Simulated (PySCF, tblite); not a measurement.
# CH₁₆N₂O₂Si₅, a small molecule taken as a stand-in for a surface group (Si site with back bonds N([SiH3])[SiH3], N([SiH3])[SiH3], OC): infrared bands and NMR shifts, part 2 of 2

tblite 0.8.0 and PySCF 2.14.0. Atoms count from 0, parts from 1.

## (5) Nuclear shieldings: PBE0/pcSseg-1

The job: settings as JSON, then the geometry in Å.

```
{"job": {"kind": "nmr", "xc": "PBE0", "basis": "pcSseg-1", "pop": false, "scf": {"guess": "huckel"}}, "charge": 0, "multiplicity": 1}
Si    -0.411041     0.067291    -0.521807
N     -0.401413    -1.053434     0.791888
Si     1.148007    -1.445115     1.469894
Si    -1.958526    -1.454692     1.467095
N      0.281172     1.604838    -0.166778
Si     1.814656     1.945947    -0.920958
Si    -0.468717     2.484612     1.121910
O      0.511938    -0.421383    -1.770006
C      0.394537    -1.675583    -2.378588
O     -1.992830     0.165358    -0.907002
H      2.065447    -1.834529     0.393973
H      1.709260    -0.309571     2.211046
H      0.906801    -2.583751     2.356724
H     -1.668017    -2.338624     2.597846
H     -2.740988    -2.171144     0.458167
H     -2.643842    -0.243058     1.919962
H      1.616903     2.065581    -2.366324
H      2.222581     3.239806    -0.368147
H      2.804407     0.920044    -0.590382
H      0.151399     3.807916     1.112605
H     -1.903259     2.590443     0.835994
H     -0.274980     1.818913     2.414162
H      1.169321    -1.748575    -3.142149
H     -0.588607    -1.788678    -2.841619
H      0.524870    -2.471926    -1.642831
H     -2.269082     0.829319    -1.534673
```

Method: GIAO PBE0/pcSseg-1 NMR shielding, non-relativistic, gas phase.

The log of the run:

```text
final grid: 201192 points
cycle   1  E = -1752.6893014481  dE = -1.482e+00  |g| = 2.806e+00  |ddm| = 5.470e+00
cycle   2  E = -1752.5661176113  dE =  1.232e-01  |g| = 2.989e+00  |ddm| = 4.102e+00
cycle   3  E = -1754.2842077086  dE = -1.718e+00  |g| = 3.847e-01  |ddm| = 2.016e+00
cycle   4  E = -1754.3050457262  dE = -2.084e-02  |g| = 2.018e-01  |ddm| = 5.464e-01
cycle   5  E = -1754.3134959609  dE = -8.450e-03  |g| = 3.739e-02  |ddm| = 2.076e-01
cycle   6  E = -1754.3137822065  dE = -2.862e-04  |g| = 1.058e-02  |ddm| = 3.773e-02
cycle   7  E = -1754.3137970408  dE = -1.483e-05  |g| = 4.761e-03  |ddm| = 1.017e-02
cycle   8  E = -1754.3138012704  dE = -4.230e-06  |g| = 4.302e-04  |ddm| = 3.849e-03
cycle   9  E = -1754.3138012998  dE = -2.943e-08  |g| = 2.637e-04  |ddm| = 6.252e-04
cycle  10  E = -1754.3138013137  dE = -1.395e-08  |g| = 6.664e-05  |ddm| = 2.511e-04
cycle  11  E = -1754.3138013146  dE = -8.804e-10  |g| = 1.981e-05  |ddm| = 7.508e-05
converged SCF energy = -1754.3138013146

GIAO shielding tensors (ppm)
atom      isotropic    diamagn.    paramagn.     s11        s22        s33       span
  0 Si     403.411     887.870    -484.459    389.686    409.135    411.411     21.725
  1 N      257.302     339.148     -81.847    230.170    245.472    296.263     66.093
  2 Si     398.834     882.876    -484.041    361.617    367.297    467.589    105.972
  3 Si     394.333     881.020    -486.687    357.395    366.094    459.510    102.115
  4 N      249.984     339.655     -89.671    212.406    242.856    294.690     82.284
  5 Si     396.926     881.673    -484.747    359.397    369.116    462.265    102.869
  6 Si     399.562     882.216    -482.653    363.085    367.303    468.299    105.214
  7 O      295.084     405.230    -110.146    247.113    309.866    328.274     81.161
  8 C      135.457     243.251    -107.794    109.088    112.168    185.115     76.027
  9 O      277.080     393.150    -116.070    248.244    265.233    317.764     69.520
 10 H       26.884      32.255      -5.372     22.924     26.048     31.679      8.755
 11 H       26.973      32.171      -5.199     22.958     25.819     32.140      9.182
 12 H       26.976      30.944      -3.968     23.198     25.276     32.453      9.255
 13 H       27.042      30.058      -3.015     23.328     25.534     32.265      8.936
 14 H       26.671      29.874      -3.204     22.594     24.869     32.548      9.954
 15 H       26.696      30.516      -3.820     22.451     25.705     31.931      9.480
 16 H       26.857      30.657      -3.800     22.818     25.086     32.665      9.847
 17 H       27.128      30.508      -3.380     23.352     25.666     32.366      9.014
 18 H       26.845      31.691      -4.846     22.786     26.052     31.698      8.912
 19 H       27.026      30.487      -3.461     23.198     25.371     32.510      9.311
 20 H       26.859      31.069      -4.210     22.938     25.601     32.037      9.099
 21 H       26.954      31.733      -4.779     22.827     26.117     31.918      9.091
 22 H       27.801      28.673      -0.872     23.108     25.205     35.090     11.982
 23 H       27.789      29.177      -1.388     23.043     25.454     34.870     11.827
 24 H       27.832      30.959      -3.127     22.810     26.953     33.732     10.923
 25 H       29.750      33.930      -4.181     22.157     23.522     43.571     21.413
```

Wall time 2 min (1 thread of Intel Xeon Platinum 8375C at 2.90GHz, shared host); peak memory 1.5 GiB.

In short: δ C8 51.5, Si3 -45.2, Si5 -47.8, Si2 -49.7, H14 5.05, H15 5.02 ppm.

## (6) NMR shieldings: LC-wPBE/def2-SVP

Settings changed since step 5:

```diff
@@ -1,2 +1,2 @@
-{"job": {"kind": "nmr", "xc": "PBE0", "basis": "pcSseg-1", "pop": false, "scf": {"guess": "huckel"}}, "charge": 0, "multiplicity": 1}
+{"job": {"kind": "nmr", "xc": "LC-wPBE", "basis": "def2-SVP", "pop": false, "grid": 4}, "charge": 0, "multiplicity": 1}
 Si    -0.411041     0.067291    -0.521807
```

Method: GIAO LC-wPBE/def2-SVP NMR shielding, non-relativistic, gas phase.

The log of the run:

```text
coarse grid: 23424 points
cycle   1  E = -1753.5416864555  dE =  1.179e+00  |g| = 9.654e-01  |ddm| = 4.849e+00
cycle   2  E = -1753.5946587658  dE = -5.297e-02  |g| = 8.884e-01  |ddm| = 1.363e+00
cycle   3  E = -1753.7390237267  dE = -1.444e-01  |g| = 7.103e-02  |ddm| = 6.608e-01
cycle   4  E = -1753.7403565703  dE = -1.333e-03  |g| = 2.938e-02  |ddm| = 1.052e-01
cycle   5  E = -1753.7405230161  dE = -1.664e-04  |g| = 1.187e-02  |ddm| = 3.752e-02
cycle   6  E = -1753.7405511950  dE = -2.818e-05  |g| = 1.402e-03  |ddm| = 1.278e-02
cycle   7  E = -1753.7405519947  dE = -7.997e-07  |g| = 5.058e-04  |ddm| = 4.007e-03
final grid: 536800 points
cycle   8  E = -1754.0331769043  dE = -4.438e-05  |g| = 6.391e-03  |ddm| = 3.923e-02
cycle   9  E = -1754.0331793547  dE = -2.450e-06  |g| = 6.173e-03  |ddm| = 9.385e-03
cycle  10  E = -1754.0331863769  dE = -7.022e-06  |g| = 5.309e-04  |ddm| = 4.550e-03
cycle  11  E = -1754.0331864603  dE = -8.344e-08  |g| = 2.351e-04  |ddm| = 1.108e-03
cycle  12  E = -1754.0331864803  dE = -2.002e-08  |g| = 6.659e-05  |ddm| = 4.680e-04
cycle  13  E = -1754.0331864849  dE = -4.525e-09  |g| = 2.332e-05  |ddm| = 1.211e-04
cycle  14  E = -1754.0331864850  dE = -1.396e-10  |g| = 5.085e-06  |ddm| = 3.457e-05
converged SCF energy = -1754.0331864850

GIAO shielding tensors (ppm)
atom      isotropic    diamagn.    paramagn.     s11        s22        s33       span
  0 Si     461.248     891.614    -430.366    452.950    464.183    466.612     13.662
  1 N      270.916     325.750     -54.835    247.434    259.933    305.380     57.945
  2 Si     462.316     883.130    -420.814    427.554    435.239    524.154     96.600
  3 Si     458.273     881.652    -423.379    422.587    435.360    516.873     94.287
  4 N      265.461     326.772     -61.311    233.616    257.819    304.948     71.332
  5 Si     460.588     882.018    -421.430    424.765    437.908    519.091     94.326
  6 Si     463.384     882.185    -418.801    429.636    435.428    525.088     95.452
  7 O      313.717     400.905     -87.188    271.245    327.532    342.374     71.129
  8 C      152.258     242.556     -90.299    128.017    131.347    197.408     69.391
  9 O      297.154     389.095     -91.941    272.632    284.170    334.661     62.029
 10 H       27.140      33.523      -6.383     23.256     26.336     31.827      8.571
 11 H       27.295      33.387      -6.092     23.340     26.210     32.334      8.994
 12 H       27.184      31.503      -4.319     23.311     25.457     32.783      9.472
 13 H       27.283      30.711      -3.428     23.481     25.789     32.579      9.098
 14 H       26.998      30.955      -3.957     22.954     25.191     32.851      9.897
 15 H       27.014      31.893      -4.879     22.800     26.044     32.199      9.400
 16 H       27.166      31.415      -4.249     23.142     25.381     32.974      9.832
 17 H       27.368      30.981      -3.613     23.489     25.906     32.709      9.220
 18 H       27.145      33.079      -5.935     23.138     26.386     31.910      8.772
 19 H       27.227      30.870      -3.643     23.296     25.521     32.863      9.566
 20 H       27.163      32.076      -4.913     23.262     25.867     32.360      9.098
 21 H       27.283      32.930      -5.647     23.206     26.534     32.108      8.902
 22 H       28.127      29.008      -0.881     23.303     25.639     35.438     12.135
 23 H       28.208      29.878      -1.670     23.367     25.952     35.304     11.937
 24 H       28.202      32.065      -3.863     23.057     27.527     34.022     10.964
 25 H       29.943      34.021      -4.078     22.192     23.666     43.971     21.779
```

It took 3.8 min on 1 thread of Intel Xeon Platinum 8375C at 2.90GHz, shared host; peak memory 1.4 GiB.

In short: δ C8 47.9, Si3 -53.7, Si5 -56.0, Si0 -56.7, H14 4.86, H15 4.84 ppm.

## (7) Nuclear shieldings: KT3/STO-3G

The job: settings as JSON, then the geometry in Å.

```
{"job": {"kind": "nmr", "xc": "KT3", "basis": "STO-3G", "pop": true, "grid": 0, "scf": {"max_cycle": 82}, "iso": false}, "charge": 0, "multiplicity": 1}
Si    -0.328833     0.053833    -0.417446
N     -0.321130    -0.842747     0.633510
Si     0.918406    -1.156092     1.175915
Si    -1.566821    -1.163754     1.173676
N      0.224938     1.283870    -0.133422
Si     1.451725     1.556758    -0.736766
Si    -0.374974     1.987690     0.897528
O      0.409550    -0.337106    -1.416005
C      0.315630    -1.340466    -1.902870
O     -1.594264     0.132286    -0.725602
H      1.652358    -1.467623     0.315178
H      1.367408    -0.247657     1.768837
H      0.725441    -2.067001     1.885379
H     -1.334414    -1.870899     2.078277
H     -2.192790    -1.736915     0.366534
H     -2.115074    -0.194446     1.535970
H      1.293522     1.652465    -1.893059
H      1.778065     2.591845    -0.294518
H      2.243526     0.736035    -0.472306
H      0.121119     3.046333     0.890084
H     -1.522607     2.072354     0.668795
H     -0.219984     1.455130     1.931330
H      0.935457    -1.398860    -2.513719
H     -0.470886    -1.430942    -2.273295
H      0.419896    -1.977541    -1.314265
H     -1.815266     0.663455    -1.227738
```

With the program's defaults for keys left out, this is: GIAO KT3/STO-3G NMR shielding, non-relativistic, gas phase.

The log of the run:

```text
final grid: 23424 points
cycle   1  E = -1747.8631182915  dE =  8.928e+00  |g| = 1.183e+00  |ddm| = 7.105e+00
cycle   2  E = -1747.9392887910  dE = -7.617e-02  |g| = 1.140e+00  |ddm| = 3.965e+00
cycle   3  E = -1748.2620410116  dE = -3.228e-01  |g| = 1.530e-01  |ddm| = 2.029e+00
cycle   4  E = -1748.2681884177  dE = -6.147e-03  |g| = 2.467e-02  |ddm| = 3.218e-01
cycle   5  E = -1748.2683412363  dE = -1.528e-04  |g| = 4.377e-03  |ddm| = 5.183e-02
cycle   6  E = -1748.2683475184  dE = -6.282e-06  |g| = 4.316e-04  |ddm| = 9.339e-03
cycle   7  E = -1748.2683475674  dE = -4.899e-08  |g| = 1.458e-04  |ddm| = 1.072e-03
cycle   8  E = -1748.2683475727  dE = -5.358e-09  |g| = 2.030e-05  |ddm| = 2.864e-04
cycle   9  E = -1748.2683475728  dE = -8.276e-11  |g| = 6.145e-06  |ddm| = 4.671e-05
converged SCF energy = -1748.2683475728

GIAO shielding tensors (ppm)
atom      isotropic    diamagn.    paramagn.     s11        s22        s33       span
  0 Si     585.900     866.425    -280.525    573.034    580.123    604.544     31.510
  1 N      451.537     320.831     130.706    417.765    420.913    515.932     98.167
  2 Si     620.221     875.414    -255.193    543.790    587.407    729.466    185.676
  3 Si     623.908     877.076    -253.168    544.502    592.573    734.648    190.146
  4 N      447.108     324.434     122.673    405.508    418.207    517.608    112.100
  5 Si     625.095     877.487    -252.392    545.224    594.147    735.914    190.690
  6 Si     620.398     877.463    -257.064    543.452    586.043    731.700    188.248
  7 O      476.015     394.561      81.454    380.137    513.015    534.892    154.755
  8 C      224.168     246.467     -22.299    203.083    204.473    264.949     61.866
  9 O      436.847     394.291      42.556    382.173    438.566    489.802    107.629
 10 H       36.983      36.108       0.875     29.207     35.810     45.932     16.725
 11 H       37.119      35.702       1.417     29.656     35.518     46.182     16.526
 12 H       36.987      41.003      -4.016     28.409     33.825     48.726     20.317
 13 H       37.054      41.380      -4.326     28.265     34.322     48.575     20.310
 14 H       36.578      38.765      -2.188     28.575     33.516     47.642     19.067
 15 H       36.877      37.251      -0.374     28.828     35.551     46.253     17.425
 16 H       36.904      40.117      -3.213     28.709     33.968     48.035     19.325
 17 H       37.176      42.418      -5.242     28.354     34.457     48.717     20.363
 18 H       37.115      36.191       0.924     29.311     36.065     45.970     16.659
 19 H       37.119      42.450      -5.331     28.575     33.996     48.786     20.211
 20 H       37.067      38.519      -1.452     29.529     34.695     46.977     17.448
 21 H       37.077      35.903       1.174     29.428     35.988     45.816     16.388
 22 H       38.631      40.261      -1.629     29.276     34.070     52.548     23.272
 23 H       39.572      39.028       0.545     31.269     35.918     51.531     20.262
 24 H       39.511      35.828       3.683     30.900     39.543     48.091     17.191
 25 H       43.919      42.432       1.488     32.109     34.297     65.352     33.243
```

It took 22 s on 1 thread of Intel Xeon Platinum 8375C at 2.90GHz, shared host; peak memory 0.57 GiB.

It converged, yet the result is unsound: all coordinates were scaled by 0.8; grid level 0 is too coarse; the basis STO-3G is minimal.

## (8) Summary of results

What follows sums up all 2 parts.

| quantity | value |
| --- | --- |
| strongest single infrared mode (GFN2-xTB) | 1021 cm⁻¹ |
| 13C shifts against TMS (PBE0/pcSseg-1) | 51.5 ppm |
| 1H shifts against TMS (PBE0/pcSseg-1) | 5.05, 5.02, 4.87, 4.86, 4.86, 4.83, 4.76, 4.74, 4.74, 4.69, 4.67, 4.59, 3.93, 3.92 ppm and more |
| 29Si shifts against TMS (PBE0/pcSseg-1) | -45.2, -47.8, -49.7, -50.4, -54.3 ppm |
| 15N shifts against NH3 (PBE0/pcSseg-1) | 17.7, 10.4 ppm |
| 17O shifts against H2O (PBE0/pcSseg-1) | 59.0, 41.0 ppm |
| runs | 6, of which 0 failed and 1 ended on unsound input |

No mode is imaginary at GFN2-xTB; the softest lies at 40 cm⁻¹. A capped cluster stands for the solid here, so long-range fields and strain are missing, and bands or shifts of the capping hydrogens have no counterpart in it.
